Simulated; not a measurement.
# Yb2Zr: one candidate of a structure search, part 2 of 3

The task: take a trial cell of Yb2Zr to zero force and stress.

DFT PBE, scalar-relativistic, plane waves, PAW. Earlier steps stand in the parts before.

## 3. Coarse relaxation

input.yaml

```yaml
crystal:
  lattice:
    - [0.0, 4.02408415, 4.02408415]
    - [4.02408415, 0.0, 4.02408415]
    - [4.02408415, 4.02408415, 0.0]
  atoms:
    - { symbol: Yb, position: [0.625, 0.625, 0.625] }
    - { symbol: Yb, position: [0.125, 0.625, 0.625] }
    - { symbol: Yb, position: [0.625, 0.625, 0.125] }
    - { symbol: Yb, position: [0.625, 0.125, 0.625] }
    - { symbol: Zr, position: [0.0, 0.0, 0.0] }
    - { symbol: Zr, position: [0.25, 0.25, 0.25] }
basis:
  ecutwfc: 420
kpoints:
  mp_grid: { grid: [4, 4, 4] }
hamiltonian:
  xc: pbe
scf:
  occupations: { method: gaussian, width: 0.1 }
  lower_state_search: "off"
output:
  forces: true
  stress: true
  eigenvalues: true
relax:
  adjacent_minimum: "off"
  f_tol: 0.04
  max_steps: 70
  cell: { stress_tol: 0.4 }
```

On the command line:

```
dft run input.yaml --threads 1 --pin off --max-ram 2560MiB --backend cpu --events-out ev --progress --plain --runs-dir out
```

Log:

```text
Warning: RAYON_NUM_THREADS=1 ignored (pool sized by the plan → 1); use --threads N
Engine: dft, x86_64-unknown-linux-gnu
Pseudopotentials: kind: paw
Pseudopotential: Yb, paw, valence charge 24, recommended cutoff 420 eV (normal), Yb.paw
Pseudopotential: Zr, paw, valence charge 12, recommended cutoff 420 eV (normal), Zr.paw
Functional definition: PBE
  parameter kappa = 0.804
  parameter beta = 0.06672455060314922
  exchange = pbe_x(kappa = kappa, mu = beta*pi^2/3)
  correlation = pbe_c(beta = beta)
Crystal: 6 atoms, lattice volume = 130.326 Å³
Basis set: ecut = 420 eV, 2637 PW (Γ), exchange–correlation on 80×80×80 points (8 copies of the dense FFT grid, shifted against one another)
Bands: 72, of which v1, the nominal top of the filled ones, is band 60 counted from 1 (59 counted from 0)
Symmetry: 48 space group operations
Space group: Fd-3m (ITA 227), of the structure as read, at distance tolerance 5.1e-5 Å
k-points: 8 of 64
Non-local potential: Yb, projectors of the file, l = 0: 3, l = 1: 2, l = 2: 2, l = 3: 3
Non-local potential: Zr, projectors of the file, l = 0: 3, l = 1: 2, l = 2: 2, l = 3: 2
PAW form: soft (Blöchl's): semilocal exchange-correlation on the pseudo side does not see the compensation charge
PAW one-centre angular grid: Yb, 590 points (default); XC on 64 Gauss nodes
PAW one-centre angular grid: Zr, 590 points (default); XC on 64 Gauss nodes
Initial density: superposition of atomic densities (neutral atoms: chi_scale 0, normalization atom), corrected by the library's trained network
Initial wavefunctions: pseudopotential atomic-orbital guess
Functional: x = pbe(κ = 0.804, μ = 0.2195149727645171), c = pbe(β = 0.06672455060314922)
SCF iter   1: F=—  HF=-63542.566324 eV  |F-HF|=—  |Δ(HF+E_count)|=         —  Δρ=1.23e-2  dr2=4.48e-1  ethr=1.77e-3  ⟨swp⟩=5.8  Hψ=2269  notcnv=0
preconditioner: auto → Kerker (q_TF=auto, 2.691 Å⁻¹)  [metal: Δε(μ)=0.052 eV  Ē_g=10.558 eV  σ=0.100 eV  W_gap=0.28  n_scr=50 (ndim 8)  ℏωp=33.8 eV  f_vac=0.000  D(μ)=15.99/eV (n_scr^D=258)]
SCF iter   2: F=—  HF=-63542.536010 eV  |F-HF|=—  |Δ(HF+E_count)|=   3.03e-2  Δρ=5.66e-3  dr2=8.34e-2  ethr=3.73e-4  ⟨swp⟩=2.0  Hψ=836  notcnv=0  defer=1
SCF iter   3: F=—  HF=-63542.529392 eV  |F-HF|=—  |Δ(HF+E_count)|=   6.62e-3  Δρ=9.88e-4  dr2=1.24e-3  ethr=6.95e-5  ⟨swp⟩=2.0  Hψ=827  notcnv=0  defer=1
SCF iter   4: F=—  HF=-63542.529654 eV  |F-HF|=—  |Δ(HF+E_count)|=   2.62e-4  Δρ=4.54e-4  dr2=2.41e-4  ethr=1.03e-6  ⟨swp⟩=2.0  Hψ=1017  notcnv=0  defer=1
SCF iter   5: F=—  HF=-63542.529656 eV  |F-HF|=—  |Δ(HF+E_count)|=   2.35e-6  Δρ=1.49e-4  dr2=3.45e-5  ethr=2.00e-7  ⟨swp⟩=2.4  Hψ=968  notcnv=0  defer=1
SCF iter   6: F=—  HF=-63542.529649 eV  |F-HF|=—  |Δ(HF+E_count)|=   6.77e-6  Δρ=8.49e-5  dr2=7.43e-6  ethr=2.87e-8  ⟨swp⟩=2.0  Hψ=1000  notcnv=0  defer=1
SCF iter   7: F=—  HF=-63542.529649 eV  |F-HF|=—  |Δ(HF+E_count)|=   3.74e-8  Δρ=1.86e-5  dr2=4.54e-7  ethr=6.19e-9  ⟨swp⟩=2.0  Hψ=750  notcnv=0  defer=1
SCF iter   8: F=-63542.529649 eV  HF=-63542.529649 eV  |F-HF|=8.25e-8  |Δ(HF+E_count)|=   8.06e-8  Δρ=5.03e-6  dr2=5.78e-8  ethr=8.33e-11  ⟨swp⟩=12.0  Hψ=3399  notcnv=0
SCF 1 converged in 8 iterations: F = -63542.529649 eV  dr2 = 5.78e-8
relax step   1: F+E_penalty+E_count = -63542.52964895 eV  Δ(F+E_penalty+E_count) = +0.000e0 eV  max|allowed force component| = 3.855e-18 eV/Å  Δτ_max = 0.0000 Å  P = +16.548 GPa  Ω = 130.326 Å³  (8 SCF iters, dr2 threshold 1.00e-7 eV, accepted)
Crystal: 6 atoms, lattice volume = 150.330 Å³
Basis set: ecut = 420 eV, 2891 PW (Γ), exchange–correlation on 80×80×80 points (8 copies of the dense FFT grid, shifted against one another)
Initial density: handed on by an earlier stage of this run
Initial wavefunctions: those handed on with the density
iter 1 solved again at ethr=2.93e-3 eV; its pass at ethr=3.10e-3 eV (dr2=3.52e0 eV) is discarded
SCF iter   1: F=—  HF=-63544.432546 eV  |F-HF|=—  |Δ(HF+E_count)|=         —  Δρ=5.38e-2  dr2=3.35e0  ethr=2.93e-3  ⟨swp⟩=1.4  Hψ=3677  notcnv=0
preconditioner: auto → Kerker (q_TF=auto, 2.628 Å⁻¹)  [metal: Δε(μ)=0.101 eV  Ē_g=10.618 eV  σ=0.100 eV  W_gap=0.47  n_scr=58 (ndim 8)  ℏωp=31.5 eV  f_vac=0.000  D(μ)=10.32/eV (n_scr^D=112)]
SCF iter   2: F=—  HF=-63543.920517 eV  |F-HF|=—  |Δ(HF+E_count)|=   5.12e-1  Δρ=4.62e-3  dr2=8.31e-2  ethr=2.79e-3  ⟨swp⟩=3.0  Hψ=1088  notcnv=0
SCF iter   3: F=—  HF=-63543.893645 eV  |F-HF|=—  |Δ(HF+E_count)|=   2.69e-2  Δρ=4.07e-3  dr2=3.00e-2  ethr=6.92e-5  ⟨swp⟩=3.0  Hψ=1389  notcnv=0  defer=1
SCF iter   4: F=—  HF=-63543.880092 eV  |F-HF|=—  |Δ(HF+E_count)|=   1.36e-2  Δρ=1.46e-3  dr2=5.41e-3  ethr=2.50e-5  ⟨swp⟩=2.0  Hψ=855  notcnv=0  defer=1
SCF iter   5: F=—  HF=-63543.882517 eV  |F-HF|=—  |Δ(HF+E_count)|=   2.43e-3  Δρ=1.26e-3  dr2=1.61e-3  ethr=4.51e-6  ⟨swp⟩=2.9  Hψ=1123  notcnv=0  defer=1
SCF iter   6: F=—  HF=-63543.882591 eV  |F-HF|=—  |Δ(HF+E_count)|=   7.32e-5  Δρ=2.38e-4  dr2=1.02e-4  ethr=1.34e-6  ⟨swp⟩=2.2  Hψ=1025  notcnv=0  defer=1
SCF iter   7: F=—  HF=-63543.882620 eV  |F-HF|=—  |Δ(HF+E_count)|=   2.93e-5  Δρ=1.65e-4  dr2=4.82e-5  ethr=8.49e-8  ⟨swp⟩=2.5  Hψ=1148  notcnv=0  defer=1
SCF iter   8: F=—  HF=-63543.882619 eV  |F-HF|=—  |Δ(HF+E_count)|=   6.46e-7  Δρ=2.91e-5  dr2=1.38e-6  ethr=4.02e-8  ⟨swp⟩=2.0  Hψ=925  notcnv=0  defer=1
SCF iter   9: F=-63543.882619 eV  HF=-63543.882619 eV  |F-HF|=1.41e-7  |Δ(HF+E_count)|=   2.32e-7  Δρ=1.10e-5  dr2=1.23e-7  ethr=5.00e-10  ⟨swp⟩=12.9  Hψ=3725  notcnv=0
SCF 2 converged in 9 iterations: F = -63543.882619 eV  dr2 = 1.23e-7
relax step   2: F+E_penalty+E_count = -63543.88261934 eV  Δ(F+E_penalty+E_count) = -1.353e0 eV  max|allowed force component| = 1.725e-17 eV/Å  Δτ_max = 0.0000 Å  P = +6.006 GPa  Ω = 150.330 Å³  energy of the carried Pulay correction = -3.128e-3 eV  (9 SCF iters, dr2 threshold 6.00e-7 eV, accepted)
Crystal: 6 atoms, lattice volume = 164.694 Å³
Basis set: ecut = 420 eV, 3215 PW (Γ), exchange–correlation on 80×80×80 points (8 copies of the dense FFT grid, shifted against one another)
iter 1 solved again at ethr=1.16e-3 eV; its pass at ethr=3.10e-3 eV (dr2=1.39e0 eV) is discarded
SCF iter   1: F=—  HF=-63544.385846 eV  |F-HF|=—  |Δ(HF+E_count)|=         —  Δρ=3.32e-2  dr2=1.40e0  ethr=1.16e-3  ⟨swp⟩=1.2  Hψ=3621  notcnv=0
preconditioner: auto → Kerker (q_TF=auto, 2.588 Å⁻¹)  [metal: Δε(μ)=0.106 eV  Ē_g=10.355 eV  σ=0.100 eV  W_gap=0.49  n_scr=58 (ndim 8)  ℏωp=30.1 eV  f_vac=0.000  D(μ)=13.65/eV (n_scr^D=168)]
SCF iter   2: F=—  HF=-63544.203745 eV  |F-HF|=—  |Δ(HF+E_count)|=   1.82e-1  Δρ=7.68e-3  dr2=8.55e-2  ethr=1.16e-3  ⟨swp⟩=3.0  Hψ=955  notcnv=0
preconditioner: auto → Resta (q_TF=auto, 2.588 Å⁻¹)  ε∞=9.7  [insulator: Δε(μ)=0.105 eV  Ē_g=10.204 eV  σ=0.100 eV  W_gap=0.53  n_scr=58 (ndim 8)  ℏωp=30.1 eV  f_vac=0.000  D(μ)=18.92/eV (n_scr^D=258)  ε∞_Penn≈9.7]
SCF iter   3: F=—  HF=-63544.195735 eV  |F-HF|=—  |Δ(HF+E_count)|=   8.01e-3  Δρ=1.31e-3  dr2=2.86e-3  ethr=7.12e-5  ⟨swp⟩=2.2  Hψ=1093  notcnv=0
SCF iter   4: F=—  HF=-63544.194239 eV  |F-HF|=—  |Δ(HF+E_count)|=   1.50e-3  Δρ=8.29e-4  dr2=1.43e-3  ethr=2.38e-6  ⟨swp⟩=2.9  Hψ=1472  notcnv=0
SCF iter   5: F=—  HF=-63544.194489 eV  |F-HF|=—  |Δ(HF+E_count)|=   2.50e-4  Δρ=5.65e-4  dr2=7.28e-4  ethr=1.19e-6  ⟨swp⟩=2.0  Hψ=1020  notcnv=0
SCF iter   6: F=—  HF=-63544.194639 eV  |F-HF|=—  |Δ(HF+E_count)|=   1.50e-4  Δρ=8.88e-4  dr2=1.01e-3  ethr=6.06e-7  ⟨swp⟩=2.0  Hψ=996  notcnv=0
SCF iter   7: F=—  HF=-63544.194601 eV  |F-HF|=—  |Δ(HF+E_count)|=   3.78e-5  Δρ=2.05e-4  dr2=5.01e-5  ethr=6.06e-7  ⟨swp⟩=2.0  Hψ=741  notcnv=0
SCF iter   8: F=—  HF=-63544.194596 eV  |F-HF|=—  |Δ(HF+E_count)|=   5.08e-6  Δρ=9.04e-5  dr2=9.13e-6  ethr=4.17e-8  ⟨swp⟩=2.0  Hψ=1044  notcnv=0
SCF iter   9: F=—  HF=-63544.194595 eV  |F-HF|=—  |Δ(HF+E_count)|=   1.44e-6  Δρ=3.72e-5  dr2=2.09e-6  ethr=7.61e-9  ⟨swp⟩=3.8  Hψ=1410  notcnv=0
SCF iter  10: F=-63544.194594 eV  HF=-63544.194595 eV  |F-HF|=1.19e-7  |Δ(HF+E_count)|=   2.36e-7  Δρ=8.36e-6  dr2=1.02e-7  ethr=5.00e-10  ⟨swp⟩=11.5  Hψ=3191  notcnv=0
SCF 3 converged in 10 iterations: F = -63544.194594 eV  dr2 = 1.02e-7
relax step   3: F+E_penalty+E_count = -63544.19459438 eV  Δ(F+E_penalty+E_count) = -3.120e-1 eV  max|allowed force component| = 2.409e-17 eV/Å  Δτ_max = 0.0000 Å  P = +1.316 GPa  Ω = 164.694 Å³  energy of the carried Pulay correction = -5.114e-3 eV  (10 SCF iters, dr2 threshold 6.00e-7 eV, accepted)
Crystal: 6 atoms, lattice volume = 169.226 Å³
Basis set: ecut = 420 eV, 3287 PW (Γ), exchange–correlation on 80×80×80 points (8 copies of the dense FFT grid, shifted against one another)
iter 1 solved again at ethr=1.14e-4 eV; its pass at ethr=3.10e-3 eV (dr2=1.37e-1 eV) is discarded
SCF iter   1: F=—  HF=-63544.230165 eV  |F-HF|=—  |Δ(HF+E_count)|=         —  Δρ=1.05e-2  dr2=1.43e-1  ethr=1.14e-4  ⟨swp⟩=2.0  Hψ=2930  notcnv=0
preconditioner: auto → Resta (q_TF=auto, 2.576 Å⁻¹)  ε∞=9.5  [insulator: Δε(μ)=0.100 eV  Ē_g=10.191 eV  σ=0.100 eV  W_gap=0.51  n_scr=58 (ndim 8)  ℏωp=29.7 eV  f_vac=0.000  D(μ)=18.78/eV (n_scr^D=258)  ε∞_Penn≈9.5]
SCF iter   2: F=—  HF=-63544.216152 eV  |F-HF|=—  |Δ(HF+E_count)|=   1.40e-2  Δρ=3.71e-3  dr2=2.26e-2  ethr=1.14e-4  ⟨swp⟩=1.8  Hψ=819  notcnv=0
SCF iter   3: F=—  HF=-63544.214770 eV  |F-HF|=—  |Δ(HF+E_count)|=   1.38e-3  Δρ=7.92e-4  dr2=1.14e-3  ethr=1.89e-5  ⟨swp⟩=1.9  Hψ=808  notcnv=0
SCF iter   4: F=—  HF=-63544.214784 eV  |F-HF|=—  |Δ(HF+E_count)|=   1.33e-5  Δρ=3.06e-4  dr2=7.76e-5  ethr=9.47e-7  ⟨swp⟩=2.6  Hψ=1206  notcnv=0
SCF iter   5: F=—  HF=-63544.214832 eV  |F-HF|=—  |Δ(HF+E_count)|=   4.83e-5  Δρ=7.09e-5  dr2=1.43e-5  ethr=6.47e-8  ⟨swp⟩=2.5  Hψ=1125  notcnv=0
SCF iter   6: F=—  HF=-63544.214830 eV  |F-HF|=—  |Δ(HF+E_count)|=   2.43e-6  Δρ=1.67e-5  dr2=7.72e-7  ethr=1.19e-8  ⟨swp⟩=2.5  Hψ=1127  notcnv=0
SCF iter   7: F=-63544.214829 eV  HF=-63544.214830 eV  |F-HF|=4.72e-8  |Δ(HF+E_count)|=   1.12e-7  Δρ=6.01e-6  dr2=6.04e-8  ethr=5.00e-10  ⟨swp⟩=9.1  Hψ=3266  notcnv=0
SCF 4 converged in 7 iterations: F = -63544.214829 eV  dr2 = 6.04e-8
relax step   4: F+E_penalty+E_count = -63544.21482949 eV  Δ(F+E_penalty+E_count) = -2.024e-2 eV  max|allowed force component| = 2.188e-17 eV/Å  Δτ_max = 0.0000 Å  P = +0.178 GPa  Ω = 169.226 Å³  energy of the carried Pulay correction = -5.702e-3 eV  (7 SCF iters, dr2 threshold 6.00e-7 eV, accepted)
Basis set: ecut = 420 eV, 3287 PW (Γ), exchange–correlation on 90×90×90 points (8 copies of the dense FFT grid, shifted against one another)
Initial wavefunctions: pseudopotential atomic-orbital guess (no wavefunctions were taken with the density)
iter 1 solved again at ethr=1.29e-7 eV; its pass at ethr=3.10e-3 eV (dr2=1.55e-4 eV) is discarded
SCF iter   1: F=—  HF=-63544.224697 eV  |F-HF|=—  |Δ(HF+E_count)|=         —  Δρ=3.90e-4  dr2=3.65e-5  ethr=1.29e-7  ⟨swp⟩=4.2  Hψ=4109  notcnv=0
preconditioner: auto → Resta (q_TF=auto, 2.576 Å⁻¹)  ε∞=9.6  [insulator: Δε(μ)=0.101 eV  Ē_g=10.144 eV  σ=0.100 eV  W_gap=0.52  n_scr=58 (ndim 8)  ℏωp=29.7 eV  f_vac=0.000  D(μ)=20.75/eV (n_scr^D=306)  ε∞_Penn≈9.6]
SCF iter   2: F=—  HF=-63544.224730 eV  |F-HF|=—  |Δ(HF+E_count)|=   3.27e-5  Δρ=2.05e-4  dr2=1.06e-5  ethr=3.04e-8  ⟨swp⟩=2.0  Hψ=1013  notcnv=0
SCF iter   3: F=—  HF=-63544.224895 eV  |F-HF|=—  |Δ(HF+E_count)|=   1.65e-4  Δρ=4.19e-5  dr2=8.88e-7  ethr=8.83e-9  ⟨swp⟩=2.0  Hψ=1059  notcnv=0
SCF iter   4: F=—  HF=-63544.224895 eV  |F-HF|=—  |Δ(HF+E_count)|=   7.94e-7  Δρ=1.19e-5  dr2=2.40e-7  ethr=7.40e-10  ⟨swp⟩=2.2  Hψ=1072  notcnv=0
SCF iter   5: F=—  HF=-63544.224895 eV  |F-HF|=—  |Δ(HF+E_count)|=   4.50e-8  Δρ=5.00e-6  dr2=7.28e-8  ethr=2.00e-10  ⟨swp⟩=2.0  Hψ=912  notcnv=0
SCF iter   6: F=—  HF=-63544.224895 eV  |F-HF|=—  |Δ(HF+E_count)|=   1.04e-8  Δρ=1.83e-6  dr2=1.29e-8  ethr=6.07e-11  ⟨swp⟩=1.5  Hψ=636  notcnv=0
SCF iter   7: F=-63544.224895 eV  HF=-63544.224895 eV  |F-HF|=7.57e-10  |Δ(HF+E_count)|=   2.28e-9  Δρ=4.77e-7  dr2=5.92e-10  ethr=3.20e-12  ⟨swp⟩=5.4  Hψ=2621  notcnv=0
SCF 5 converged in 7 iterations: F = -63544.224895 eV  dr2 = 5.92e-10
relax step   5: F+E_penalty+E_count = -63544.22489538 eV  Δ(F+E_penalty+E_count) = -1.007e-2 eV  max|allowed force component| = 2.342e-17 eV/Å  Δτ_max = 0.0000 Å  P = +0.275 GPa  Ω = 169.226 Å³  stress off target by 2.75e-1 GPa  SCF on the basis re-selected at this cell (its energy is not comparable with the rows above)  (7 SCF iters)
basis re-selected at this cell: Δ(F+E_penalty+E_count) = -1.007e-2 eV, ΔP = +0.097 GPa vs the last step (what re-selecting the basis moved, of the pressure what is left beyond the Pulay correction that the steps carried, after the strain that the cell walked since its last selection, with what the two solves' SCF thresholds leave and, on support functions, any second-order correction that the steps lacked; it is no measure of the basis error at this ecutwfc). The dense FFT grid was sized anew with the basis: this SCF ran on 45×45×45 points, the steps before it on 40×40×40, so part of this shift can come from that change (see relax.cell in the input reference). This SCF's stress stands 2.75e-1 GPa from its target on what of the cell is left free (relax.cell.stress_tol is 4.00e-1 GPa) and its largest allowed force component is 2.34e-17 eV/Å (relax.f_tol is 4.00e-2 eV/Å): within both
SCF converged after 7 iterations
Free energy (F): -63544.224895 eV
Harris-Foulkes:  -63544.224895 eV  (|F-HF|=7.57e-10)
Internal energy: -63544.121213 eV  (E = F + TS)
E sigma→0 (E₀):  -63544.173054 eV
Entropy (-TS):   -0.103683 eV (-17.280 meV/atom)
Fermi energy:    12.911053 eV
--- Per-component energies (eV) ---
  E_band       = -26.099209
  E_kinetic    = 2106.066355
  E_local      = -27002.976544  (includes V_loc(G=0)·N_el)
  E_nonlocal   = 2313.300841
  E_hartree    = 11708.752526
  E_xc         = -984.841666
  E_vxc        = -1206.158111  (∫ρ·V_xc dr)
  E_paw        = -35297.742077  (= ΣΔE_a)
  E_vpaw       = 346.163315  (= ΣTr[D̂ρ^β])
  E_aug_tail   = 0.000063  (compensation charges beyond the density's cutoff)
  E_ewald      = -16386.680710
  E_smearing   = -0.103683  (= −TS)
  E_closure    = -0.000000  (closes the sum)
  Σ components = -63544.224895   (vs F -63544.224895, Δ=0.00e0)
--- Forces (eV/Å), atoms counted from 1 ---
  atom   1  Yb     0.00000000     0.00000000     0.00000000
  atom   2  Yb    -0.00000000     0.00000000     0.00000000
  atom   3  Yb     0.00000000    -0.00000000    -0.00000000
  atom   4  Yb    -0.00000000    -0.00000000    -0.00000000
  atom   5  Zr    -0.00000000    -0.00000000    -0.00000000
  atom   6  Zr     0.00000000     0.00000000     0.00000000
  max |Σ_I F_I| component: 1.73e-18 eV/Å
--- Stress (GPa, compression-positive) ---
        0.275158      -0.000000      -0.000000
       -0.000000       0.275158      -0.000000
       -0.000000      -0.000000       0.275158
  P = ⅓ Tr σ = 0.2752 GPa (2.752 kbar)
--- Band table (eV; the first three rows and the last of 8) ---
  k-point 0: bands = ["-38.6874", "-38.5768", "-38.5768", "-38.5768", "-36.5686", "-36.5594", "-14.5434", "-14.5434", "-14.5434", "-14.5007", "-14.5007", "-14.5007", "-12.0406", "-11.2960", "-11.2960", "-11.2960", "-11.0544", "-11.0544", "-10.5628", "-10.5628", "-10.5628", "-10.5240", "-10.5240", "-10.5240", "7.5151", "10.7424", "11.4635", "11.4635", "11.4635", "11.9645", "12.0662", "12.0662", "12.0662", "12.0704", "12.0704", "12.1187", "12.1187", "12.1187", "12.1792", "12.1792", "12.2122", "12.2122", "12.2122", "12.2377", "12.2776", "12.2776", "12.2776", "12.3124", "12.3124", "12.3124", "12.3755", "12.3755", "12.3755", "12.3764", "12.3764", "12.3764", "12.4131", "12.4438", "12.4438", "12.4438", "12.8200", "12.8200", "13.1906", "13.1906", "13.1906", "13.8708", "13.8708", "14.9833", "14.9833", "14.9833", "15.3901", "15.3901"]
  k-point 1: bands = ["-38.6760", "-38.5885", "-38.5769", "-38.5769", "-36.5677", "-36.5604", "-14.5471", "-14.5471", "-14.5436", "-14.4991", "-14.4973", "-14.4973", "-11.9264", "-11.2672", "-11.2460", "-11.2460", "-11.0180", "-11.0180", "-10.7034", "-10.6495", "-10.6495", "-10.5626", "-10.5326", "-10.5326", "8.0529", "10.7297", "11.3150", "11.4747", "11.4747", "11.8387", "11.9791", "12.0669", "12.0704", "12.0704", "12.0928", "12.0928", "12.1199", "12.1299", "12.1299", "12.1564", "12.1564", "12.2059", "12.2059", "12.2408", "12.2408", "12.2695", "12.2695", "12.2780", "12.2865", "12.3073", "12.3172", "12.3237", "12.3237", "12.3654", "12.3685", "12.3685", "12.3688", "12.4067", "12.6687", "12.6687", "13.0056", "13.0056", "13.2539", "13.2539", "13.2738", "13.9424", "13.9424", "14.9638", "14.9638", "15.0745", "15.4083", "15.4605"]
  k-point 2: bands = ["-38.6599", "-38.6048", "-38.5769", "-38.5769", "-36.5664", "-36.5617", "-14.5505", "-14.5505", "-14.5405", "-14.5011", "-14.4942", "-14.4942", "-11.7896", "-11.2005", "-11.2005", "-11.1400", "-11.0034", "-10.8689", "-10.8689", "-10.8512", "-10.8512", "-10.5625", "-10.5343", "-10.5343", "9.2210", "9.6455", "11.0125", "11.5242", "11.5242", "11.9554", "11.9631", "12.0437", "12.0884", "12.0884", "12.1013", "12.1013", "12.1153", "12.1153", "12.1184", "12.1625", "12.1625", "12.1807", "12.1807", "12.2256", "12.2256", "12.2571", "12.2571", "12.2726", "12.2726", "12.2943", "12.3025", "12.3349", "12.3432", "12.3478", "12.3606", "12.3606", "12.4017", "12.8593", "12.8593", "12.8641", "13.0284", "13.0284", "13.3871", "13.3871", "13.8655", "14.0787", "14.3296", "14.3296", "14.4275", "14.4275", "14.8987", "16.3554"]
  k-point 7: bands = ["-38.6324", "-38.6324", "-38.5769", "-38.5769", "-36.5641", "-36.5641", "-14.5538", "-14.5538", "-14.5223", "-14.5223", "-14.4891", "-14.4891", "-11.5017", "-11.5017", "-11.0914", "-11.0914", "-10.9329", "-10.9329", "-10.8880", "-10.8880", "-10.6740", "-10.6740", "-10.6325", "-10.6325", "10.2484", "10.2484", "10.5294", "10.5294", "11.9374", "11.9374", "11.9923", "11.9923", "12.0511", "12.0511", "12.1230", "12.1230", "12.1546", "12.1546", "12.1546", "12.1546", "12.2044", "12.2044", "12.2078", "12.2078", "12.2136", "12.2136", "12.2572", "12.2572", "12.2790", "12.2790", "12.2820", "12.2820", "12.3136", "12.3136", "12.3584", "12.3584", "12.3842", "12.3842", "12.8588", "12.8588", "13.0896", "13.0896", "13.4790", "13.4790", "13.4910", "13.4910", "14.5109", "14.5109", "14.6949", "14.6949", "15.6823", "15.6823"]
--- Relaxed structure (4 steps of the walk, 4 accepted, 1 SCFs on fresh bases) ---
  F+E_penalty+E_count = -63544.22489538 eV   max|allowed force component| = 2.342e-17 eV/Å   (the final SCF, on the basis selected at the relaxed cell)
  cell:  # Å, volume = 169.2258 Å³
    - [3.120915370148549e-34, 4.390144666652413, 4.390144666652413]
    - [4.390144666652413, 1.2642891856622185e-33, 4.390144666652413]
    - [4.390144666652413, 4.390144666652413, 2.515839941242198e-34]
  atoms:
    - { symbol: Yb, position: [0.6250000000000001, 0.6250000000000001, 0.6250000000000001] }
    - { symbol: Yb, position: [0.12499999999999989, 0.6250000000000001, 0.625] }
    - { symbol: Yb, position: [0.6250000000000001, 0.6250000000000001, 0.12499999999999989] }
    - { symbol: Yb, position: [0.6250000000000001, 0.12499999999999989, 0.625] }
    - { symbol: Zr, position: [3.622560502176372e-34, 5.525512854451783e-35, -2.942075937436626e-34] }
    - { symbol: Zr, position: [0.25, 0.25, 0.25] }
```

Run time: 34 s. Hardware: 1 thread of Intel Xeon, shared host; peak memory 0.52 GiB.

Step by step:

```
step  energy from step 1 (eV/cell)  largest force component (eV/Å)  pressure (GPa)  volume (Å³)
   1                        0.0000                          0.0000           16.55       130.33
   2                       -1.3530                          0.0000            6.01       150.33
   3                       -1.6649                          0.0000            1.32       164.69
   4                       -1.6852                          0.0000            0.18       169.23
   5                       -1.6952                          0.0000            0.28       169.23
```

Step 1 is the start. Step 5 repeats the geometry before it on a plane-wave basis chosen anew for that cell, so its energy need not be comparable with the rows above.

Lengths and angles in the start's conventional setting:

|  | before | after | change |
| --- | --- | --- | --- |
| a (Å) | 8.048 | 8.780 | +9.1 % |
| b (Å) | 8.048 | 8.780 | +9.1 % |
| c (Å) | 8.048 | 8.780 | +9.1 % |
| volume (Å³/atom) | 21.72 | 28.20 | +29.8 % |
| shortest distance (Å) | 2.845 | 3.104 | +9.1 % |
| space group (0.01 Å) | Fd-3m | Fd-3m | same |

Forces and stress were held to the start's 48 operations: a distortion of lower symmetry was not tested.

[end of part 2 of 3]
